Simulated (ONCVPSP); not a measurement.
**Th: generating and testing an ONCV potential**

Task: generate the file, and judge it by its errors in other configurations, its logarithmic derivatives, its ghosts and its cutoff.

Program: ONCVPSP 4.0.1.1 (patched build). Reference atom: PBE, scalar-relativistic, spherical and spin-unpolarised. All values are calculated.

### 1 The atom and the settings

Typed settings, in words:

- element: thorium (Th, Z = 90)
- type: optimised norm-conserving Vanderbilt (ONCV)
- frozen core: [Xe] 4f14 5d10
- valence charge: 12
- reference configuration: 6s2 6p6 6d2 7s2
- partial waves: 6s+7s: rc 2.60 bohr, ncon 4, nbas 8, qcut 5.8 1/bohr, 2 projectors; 6p: rc 3.05 bohr, ncon 4, nbas 7, qcut 5.6 1/bohr, 1 projector; 6d: rc 2.60 bohr, ncon 4, nbas 8, qcut 3.2 1/bohr, 2 projectors, debl 1.2 Ha; f scattering state at 0.17 Ha: rc 2.45 bohr, ncon 3, nbas 6, qcut 4 1/bohr, 2 projectors, debl 1.5 Ha
- local potential: polynomial inside 1.55 bohr (lpopt 5, dvloc0 0 Ha)
- core correction: not asked for

The outer shells as boxes (Hund's rule for the drawing; the calculation is spin-unpolarised):

```
[Xe] core
4f [↑↓][↑↓][↑↓][↑↓][↑↓][↑↓][↑↓]
5d [↑↓][↑↓][↑↓][↑↓][↑↓]
6s [↑↓]
6p [↑↓][↑↓][↑↓]
6d [↑ ][↑ ][  ][  ][  ]
7s [↑↓]
```

The nodes and maxima of the atom's own shells, from an earlier all-electron run, set the scale for the radii.

All-electron outer shells of the reference configuration (PBE, scalar-relativistic, ld1.x):

```tsv
shell	level (eV)	outermost node (bohr)	outermost maximum (bohr)
6s	-45.89	0.81	1.42
6p	-23.33	0.93	1.67
7s	-4.41	1.82	3.53
5f	-3.80	0.46	1.15
6d	-3.08	1.13	2.43
7p	-1.25	2.27	4.89
```

### 2 Generating the potential

File Th.dat:

```
# ATOM AND REFERENCE CONFIGURATION
# atsym  z   nc   nv     iexc    psfile
  Th 90.00   13    4        4      upf
#
#   n    l    f
    1    0    2.00
    2    0    2.00
    2    1    6.00
    3    0    2.00
    3    1    6.00
    3    2   10.00
    4    0    2.00
    4    1    6.00
    4    2   10.00
    4    3   14.00
    5    0    2.00
    5    1    6.00
    5    2   10.00
    6    0    2.00
    6    1    6.00
    6    2    2.00
    7    0    2.00
#
# PSEUDOPOTENTIAL AND OPTIMIZATION
# lmax
    3
#
#   l,   rc,      ep,       ncon, nbas, qcut
    0    2.60    0.00    4    8    5.80
    1    3.05    0.00    4    7    5.60
    2    2.60    0.00    4    8    3.20
    3    2.45    0.17    3    6    4.00
#
# LOCAL POTENTIAL
# lloc, lpopt,  rc(5),   dvloc0
    4    5    1.55    0.00
#
# VANDERBILT-KLEINMAN-BYLANDER PROJECTORs
# l, nproj, debl
    0    2    2.60
    1    1    0.90
    2    2    1.20
    3    2    1.50
#
# MODEL CORE CHARGE
# icmod, fcfact, rcfact
    0    0.00    0.00
#
# LOG DERIVATIVE ANALYSIS
# epsh1, epsh2, depsh
   -3.00    5.00    0.02
#
# OUTPUT GRID
# rlmax, drl
    6.00    0.01
#
# TEST CONFIGURATIONS
# ncnf
    4
# nvcnf
#   n    l    f
    4
    6    0    2.00
    6    1    6.00
    6    2    2.00
    7    0    1.00
#
    4
    6    0    2.00
    6    1    6.00
    6    2    2.00
    7    0    0.00
#
    4
    6    0    2.00
    6    1    6.00
    6    2    1.00
    7    0    0.00
#
    4
    6    0    1.00
    6    1    6.00
    6    2    2.00
    7    0    2.00
#
```

Launch:

```
$ oncvpsp.x < Th.dat > Th.out
```

Output in Th.out (without the consistency checks and plot data):

```text
ONCVPSP  (Optimized Norm-Conservinng Vanderbilt PSeudopotential)
scalar-relativistic version 4.0.1.1, modified

#   n    l    f        energy (Ha)
    1    0    2.00    -4.0447726E+03
    2    0    2.00    -7.5002768E+02
    2    1    6.00    -6.2731186E+02
    3    0    2.00    -1.8798096E+02
    3    1    6.00    -1.5373640E+02
    3    2   10.00    -1.2311314E+02
    4    0    2.00    -4.7265239E+01
    4    1    6.00    -3.6074796E+01
    4    2   10.00    -2.4498755E+01
    4    3   14.00    -1.2105413E+01
    5    0    2.00    -1.0409848E+01
    5    1    6.00    -7.0031637E+00
    5    2   10.00    -3.3403573E+00
    6    0    2.00    -1.6863240E+00
    6    1    6.00    -8.5732192E-01
    6    2    2.00    -1.1335384E-01
    7    0    2.00    -1.6218863E-01

Reference configufation results
  iterations    23
  all-electron total energy (Ha)   -2.64476124D+04

Begin loop to  construct optimized pseudo wave functions
and semi-local pseudopoentials for all angular momenta

Calculating optimized projector #   1

 for l=   0

    Fraction of norm inside rc  0.972375
    Optimizing pswf for qcut=   5.80 a_B^-1,  ecut=  16.82 Ha
    Residual kinetic energy error=  2.83D-08 Ha

    Energy error per electron        Cutoff
         Ha          eV             Ha
         0.01000     0.27211        7.23
         0.00100     0.02721        9.77
         0.00010     0.00272       11.73
         0.00001     0.00027       13.30

Calculating optimized projector #   2

 for l=   0

    Fraction of norm inside rc  0.111059
    Optimizing pswf for qcut=   5.80 a_B^-1,  ecut=  16.82 Ha
    Residual kinetic energy error=  5.06D-08 Ha

    Energy error per electron        Cutoff
         Ha          eV             Ha
         0.01000     0.27211        6.25
         0.00100     0.02721        9.34
         0.00010     0.00272       11.69
         0.00001     0.00027       13.50

Calculating optimized projector #   1

 for l=   1

    Fraction of norm inside rc  0.954321
    Optimizing pswf for qcut=   5.61 a_B^-1,  ecut=  15.71 Ha
    Residual kinetic energy error=  1.85D-08 Ha

    Energy error per electron        Cutoff
         Ha          eV             Ha
         0.01000     0.27211        3.27
         0.00100     0.02721        6.76
         0.00010     0.00272        9.74
         0.00001     0.00027       11.65

   Wellstate for l =  2  n =  8
     eigenvalue =   1.0866
     asymptotic potential =   1.5866
     half-point radius =  6.1043

Calculating optimized projector #   1

 for l=   2

    Fraction of norm inside rc  0.390036
    Optimizing pswf for qcut=   3.20 a_B^-1,  ecut=   5.11 Ha
    Residual kinetic energy error=  1.38D-04 Ha

    Energy error per electron        Cutoff
         Ha          eV             Ha
         0.01000     0.27211        3.14
         0.00100     0.02721        4.22
         0.00010     0.00272        5.75
         0.00001     0.00027       19.64

Calculating optimized projector #   2

 for l=   2

    Fraction of norm inside rc  0.126387
    Optimizing pswf for qcut=   3.20 a_B^-1,  ecut=   5.11 Ha
    Residual kinetic energy error=  7.26D-04 Ha

    Energy error per electron        Cutoff
         Ha          eV             Ha
         0.01000     0.27211        3.76
         0.00100     0.02721        5.02
         0.00010     0.00272        8.26
         0.00001     0.00027       16.51

WARNING wellstate: localized bound state found for n= 5 l= 3
WARNING this state with energy -0.13981860
WARNING will be used for the first projector

   Wellstate for l =  3  n =  7
     eigenvalue =   1.3602
     asymptotic potential =   1.8602
     half-point radius =  4.9843

Calculating optimized projector #   1

 for l=   3

    Fraction of norm inside rc  0.874813
    Optimizing pswf for qcut=   3.99 a_B^-1,  ecut=   7.97 Ha
    Residual kinetic energy error=  1.34D-01 Ha

    Energy error per electron        Cutoff
         Ha          eV             Ha
         0.01000     0.27211       25.23
         0.00100     0.02721       45.81
         0.00010     0.00272       94.12

Calculating optimized projector #   2

 for l=   3

    Fraction of norm inside rc  0.195093
    Optimizing pswf for qcut=   3.99 a_B^-1,  ecut=   7.97 Ha
    Residual kinetic energy error=  2.98D-01 Ha

    Energy error per electron        Cutoff
         Ha          eV             Ha
         0.01000     0.27211       21.55
         0.00100     0.02721       34.97
         0.00010     0.00272       52.31
         0.00001     0.00027       94.45

Construct Vanderbilt / Kleinmman-Bylander projectors

B matrix Hermiticity error, ll=   0
   1   2    1.4335E-04

  Orthonormal projector coefficients  8.0534E+00  9.7652E-01

B matrix Hermiticity error, ll=   2
   1   2   -6.9334E-05

  Orthonormal projector coefficients  4.0048E+00  4.1089E-01

B matrix Hermiticity error, ll=   3
   1   2   -1.7350E-04

  Orthonormal projector coefficients -5.0358E+00 -3.8703E+00

Pseudoatom total energy  -36.037203

Diagnostic tests using Vanderbilt-Kleinman-Bylander pseudopotentials
  1 or more projectors used as specified by nproj input data

   l    rcore       rmatch      e in        delta e   norm test  slope test

   0   2.6068702   2.6860204  -1.6863240  -0.0000005   1.0001016   1.0000922
   0   2.6068702   2.6860204  -0.1621886   0.0000011   1.0000203   1.0000148

   1   3.0638316   3.1568561  -0.8573219   0.0000000   1.0000001   0.9999985

   2   2.6068702   2.6860204  -0.1133538   0.0000007   1.0000314   1.0000368
   2   2.6068702   2.6860204   1.0866462   0.0000015   1.0002205   1.0002205

   3   2.4554981   2.5300523  -0.1398186  -0.0004069   0.9994469   0.9986262
   3   2.4554981   2.5300523   1.3601814  -0.0003366   1.0005697   1.0005697

 Testing for bound ghosts
   n   l    E NL Schr. Eq   E Basis Diag.   E Cutoff

   1   0       -1.686324       -1.686324     39.05
       0                       -1.102162     39.05  WARNING - GHOST(-)
   2   0       -0.162188       -0.153656     39.05

   2   1       -0.857322       -0.857316     16.72

   3   2       -0.113353       -0.110192     50.55

   4   3       -0.140225       -0.137954     35.94

 Testing for highly-localized positive-energy ghosts
       l    <radius>/rc     E Basis Diag.   E Cutoff

       1        0.559134       -0.133069     16.72  WARNING - GHOST(+)

Test configuration 0

   n   l     f        eae           eps        diff
   1   0  2.0000-4044.77262417
   2   0  2.0000 -750.02767803
   2   1  6.0000 -627.31186251
   3   0  2.0000 -187.98095649
   3   1  6.0000 -153.73640366
   3   2 10.0000 -123.11313546
   4   0  2.0000  -47.26523905
   4   1  6.0000  -36.07479556
   4   2 10.0000  -24.49875477
   4   3 14.0000  -12.10541337
   5   0  2.0000  -10.40984848
   5   1  6.0000   -7.00316370
   5   2 10.0000   -3.34035729
   6   0  2.0000   -1.68632397   -1.68632448   -5.10D-07
   6   1  6.0000   -0.85732192   -0.85732190    1.89D-08
   6   2  2.0000   -0.11335384   -0.11335315    6.91D-07
   7   0  2.0000   -0.16218863   -0.16218757    1.06D-06

    Total energies and differences
      AE_ref= -2.64476124D+04  AE_tst= -2.64476124D+04  dif=  0.00D+00
      PS_ref= -3.60372030D+01  PS_tst= -3.60372030D+01  dif=  6.39D-14
      PSP excitation error= -6.39D-14

Test configuration 1

   n   l     f        eae           eps        diff
   1   0  2.0000-4044.99569928
   2   0  2.0000 -750.24990932
   2   1  6.0000 -627.53409367
   3   0  2.0000 -188.20326406
   3   1  6.0000 -153.95871245
   3   2 10.0000 -123.33538833
   4   0  2.0000  -47.48758029
   4   1  6.0000  -36.29712088
   4   2 10.0000  -24.72105351
   4   3 14.0000  -12.32771647
   5   0  2.0000  -10.63197385
   5   1  6.0000   -7.22516764
   5   2 10.0000   -3.56201572
   6   0  2.0000   -1.90733958   -1.90768964   -3.50D-04
   6   1  6.0000   -1.07788458   -1.07783991    4.47D-05
   6   2  2.0000   -0.31794368   -0.31781394    1.30D-04
   7   0  1.0000   -0.34753966   -0.34759326   -5.36D-05

    Total energies and differences
      AE_ref= -2.64476124D+04  AE_tst= -2.64473593D+04  dif=  2.53D-01
      PS_ref= -3.60372030D+01  PS_tst= -3.57840198D+01  dif=  2.53D-01
      PSP excitation error= -1.12D-04

Test configuration 2

   n   l     f        eae           eps        diff
   1   0  2.0000-4045.25366656
   2   0  2.0000 -750.50681002
   2   1  6.0000 -627.79098846
   3   0  2.0000 -188.46018540
   3   1  6.0000 -154.21563114
   3   2 10.0000 -123.59225169
   4   0  2.0000  -47.74443584
   4   1  6.0000  -36.55393882
   4   2 10.0000  -24.97782733
   4   3 14.0000  -12.58449055
   5   0  2.0000  -10.88823896
   5   1  6.0000   -7.48116931
   5   2 10.0000   -3.81739621
   6   0  2.0000   -2.16075220   -2.16111476   -3.63D-04
   6   1  6.0000   -1.32890912   -1.32852404    3.85D-04
   6   2  2.0000   -0.54738797   -0.54695680    4.31D-04

    Total energies and differences
      AE_ref= -2.64476124D+04  AE_tst= -2.64469116D+04  dif=  7.01D-01
      PS_ref= -3.60372030D+01  PS_tst= -3.53361034D+01  dif=  7.01D-01
      PSP excitation error= -3.08D-04

Test configuration 3

   n   l     f        eae           eps        diff
   1   0  2.0000-4045.61028006
   2   0  2.0000 -750.86517096
   2   1  6.0000 -628.14930895
   3   0  2.0000 -188.81771524
   3   1  6.0000 -154.57312420
   3   2 10.0000 -123.94999078
   4   0  2.0000  -48.10096876
   4   1  6.0000  -36.91035753
   4   2 10.0000  -25.33421126
   4   3 14.0000  -12.94081823
   5   0  2.0000  -11.24251011
   5   1  6.0000   -7.83476272
   5   2 10.0000   -4.17006466
   6   0  2.0000   -2.50558719   -2.50211568    3.47D-03
   6   1  6.0000   -1.66203459   -1.65983158    2.20D-03
   6   2  1.0000   -0.84059150   -0.83952474    1.07D-03

    Total energies and differences
      AE_ref= -2.64476124D+04  AE_tst= -2.64462200D+04  dif=  1.39D+00
      PS_ref= -3.60372030D+01  PS_tst= -3.46451796D+01  dif=  1.39D+00
      PSP excitation error=  3.31D-04

Test configuration 4

   n   l     f        eae           eps        diff
   1   0  2.0000-4045.22445384
   2   0  2.0000 -750.47364699
   2   1  6.0000 -627.75779709
   3   0  2.0000 -188.42607590
   3   1  6.0000 -154.18147512
   3   2 10.0000 -123.55805994
   4   0  2.0000  -47.70886212
   4   1  6.0000  -36.51803654
   4   2 10.0000  -24.94162827
   4   3 14.0000  -12.54819279
   5   0  2.0000  -10.84637303
   5   1  6.0000   -7.43692460
   5   2 10.0000   -3.76643029
   6   0  1.0000   -2.06244939   -2.05679213    5.66D-03
   6   1  6.0000   -1.20490418   -1.20232021    2.58D-03
   6   2  2.0000   -0.39049351   -0.38772971    2.76D-03
   7   0  2.0000   -0.38999128   -0.39000894   -1.77D-05

    Total energies and differences
      AE_ref= -2.64476124D+04  AE_tst= -2.64457440D+04  dif=  1.87D+00
      PS_ref= -3.60372030D+01  PS_tst= -3.41701160D+01  dif=  1.87D+00
      PSP excitation error=  1.28D-03
```

It took 5 s on 1 thread of Intel Xeon Platinum 8488C, shared host.

The projector energies used in the f channel were -0.140, 1.360 Ha; the program set a typed value aside.

All-electron and pseudo partial waves u(r) = r·R(r), from the program's wave files:

```
r (bohr)    6d AE   6d PS    6p AE   6p PS
   0.152  -0.0201  0.0008  -0.1113  0.0155
   0.305   0.1721  0.0063   0.2879  0.0616
   0.458  -0.0477  0.0205  -0.1866  0.1354
   0.610  -0.2442  0.0457  -0.4621  0.2316
   0.762  -0.2824  0.0833  -0.3410  0.3433
   0.915  -0.1993  0.1337  -0.0228  0.4624
   1.068  -0.0579  0.1949   0.3124  0.5775
   1.220   0.0954  0.2629   0.5772  0.6775
   1.372   0.2372  0.3336   0.7518  0.7546
   1.525   0.3574  0.4030   0.8442  0.8031
   1.678   0.4520  0.4670   0.8705  0.8202
   1.830   0.5214  0.5221   0.8503  0.8079
   1.982   0.5691  0.5660   0.8002  0.7709
   2.135   0.5990  0.5967   0.7325  0.7154
   2.288   0.6142  0.6134   0.6572  0.6487
   2.440   0.6180  0.6179   0.5812  0.5776
   2.592   0.6133  0.6133   0.5080  0.5069
   2.745   0.6022  0.6022   0.4396  0.4394
   2.898   0.5865  0.5865   0.3777  0.3777
   3.050   0.5677  0.5677   0.3229  0.3229
   3.202   0.5467  0.5467   0.2748  0.2748
   3.355   0.5242  0.5242   0.2327  0.2327
   3.508   0.5009  0.5009   0.1964  0.1964
   3.660   0.4773  0.4773   0.1655  0.1655
   3.812   0.4537  0.4536   0.1391  0.1391
   3.965   0.4300  0.4300   0.1165  0.1165
```

### 3 The configuration tests of the same run

Excitation and ionisation energies from 6s2 6p6 6d2 7s2, with the error of the potential.

```tsv
valence configuration	charge	ΔE all-electron (eV)	error AE − PS (meV)
6s2 6p6 6d2 7s1	+1	6.886	-3.0
6s2 6p6 6d2 7s0	+2	19.070	-8.4
6s2 6p6 6d1 7s0	+3	37.888	+9.0
6s1 6p6 6d2 7s2	+1	50.841	+35
```

### 4 Logarithmic derivatives

Taken from the files of the generation run. The phase is arctan(r·R′/R) of the radial function R, unwrapped, with energies in Ha. A pole is an energy at which the radial function vanishes at the test radius. The pseudo phase is shifted by a multiple of π to meet the all-electron one at the reference energy. Levels narrower than the energy grid can be missing from the poles. The last column is the largest difference on the grid between −0.5 and +0.5 Ha.

| channel | radius (bohr) | reference (Ha) | poles AE | poles PS | window around the reference with phases within 0.05 rad (Ha) | largest difference near zero (rad) |
| --- | --- | --- | --- | --- | --- | --- |
| s | 2.64 | -0.16 | -1.56, 2.39 | -1.56, -1.10, 2.37 | -1.1 to 4.0 | 0.000 |
| p | 3.10 | -0.86 | -0.74, 2.01 | -0.74, -0.05, 2.24 | below -0.4 | 2.748 |
| d | 2.64 | -0.11 | 0.86 | 0.86, 3.66 | below 2.2 | 0.000 |
| f | 2.49 | -0.14 | 0.06, 3.24 | 0.05, 2.87 | below 2.9 | 0.032 |

Phases (rad) along the scan:

```
E (Ha)    p AE     p PS    d AE    d PS
 -2.98   1.403    1.403   1.377   1.373
 -2.54   1.382    1.381   1.351   1.349
 -2.10   1.349    1.349   1.317   1.316
 -1.66   1.289    1.287   1.264   1.263
 -1.22   1.073    1.067   1.165   1.164
 -0.78  -1.517   -1.518   0.909   0.907
 -0.34  -1.836   -1.906  -0.185  -0.185
  0.10  -2.234   -4.982  -1.224  -1.224
  0.54  -3.849   -6.035  -1.478  -1.478
  0.98  -4.458   -7.454  -1.598  -1.598
  1.42  -4.613   -7.702  -1.697  -1.697
  1.86  -4.691   -7.799  -1.835  -1.840
  2.30  -4.752   -7.862  -2.224  -2.301
  2.74  -4.819   -7.921  -3.779  -4.060
  3.18  -4.944   -8.010  -4.386  -4.519
  3.62  -5.533   -8.277  -4.541  -4.695
  4.06  -7.410  -10.279  -4.614  -5.224
  4.50  -7.677  -10.791  -4.659  -7.596
  4.94  -7.760  -10.896  -4.693  -7.737
```

### 5 Plane-wave cutoff and ghosts

Read off the output, the cutoffs (Ha) at which the residual kinetic energy of the hardest occupied pseudo-wave falls to 1 and 0.1 mHa per electron: 9.8 Ha and 12 Ha.

The program's own ghost test: GHOST(-) flagged for s at -30.0 eV; GHOST(+) flagged for p at -3.6 eV.

Cutoff (Ha) at which the first wave of each channel reaches a given error (Ha per electron):

```
  error     s    p    d     f
1.0e-02   7.2  3.3  3.1  25.2
3.2e-03   8.6  4.1  3.7  32.5
1.0e-03   9.8  6.8  4.2  45.8
3.2e-04  10.8  8.5  4.9  63.8
1.0e-04  11.7  9.7  5.8  94.1
```

### 6 What came out

| quantity | value |
| --- | --- |
| cutoffs for 1 and 0.1 mHa per electron, occupied waves | 9.8 Ha and 12 Ha |
| bound ghosts | s at -29.99 eV |
| GHOST(+) flags | p at -4 eV |
| largest test error (AE − PS) | +35 meV, for 6s1 6p6 6d2 7s2 |
| largest phase difference near zero energy, channels read | 2.748 rad |
| projector energies reset by the program | f: -0.140, 1.360 Ha |

What this shows: A bound ghost (s) makes it unfit for use: electrons can fall into a state that the atom doesn't have. The worst unpolarised test, 6s1 6p6 6d2 7s2, is off by 35 meV on 50.8 eV; by total energies transferability rates as fair. That test lies far up in energy; among those under 40 eV, nearer to bonding, the largest error is 9.0 meV. The potential is soft on the atom: the looser tolerance needs 9.8 Ha. That counts occupied waves only; other projectors can need more. Of the channels read, p scatters worst near zero energy, by up to 2.75 rad (at the energies tabulated). The pseudo curves have poles with no partner nearby in the atom's: s at -1.10 Ha, p at -0.05 Ha. The program also flags highly localised states, GHOST(+) (p).
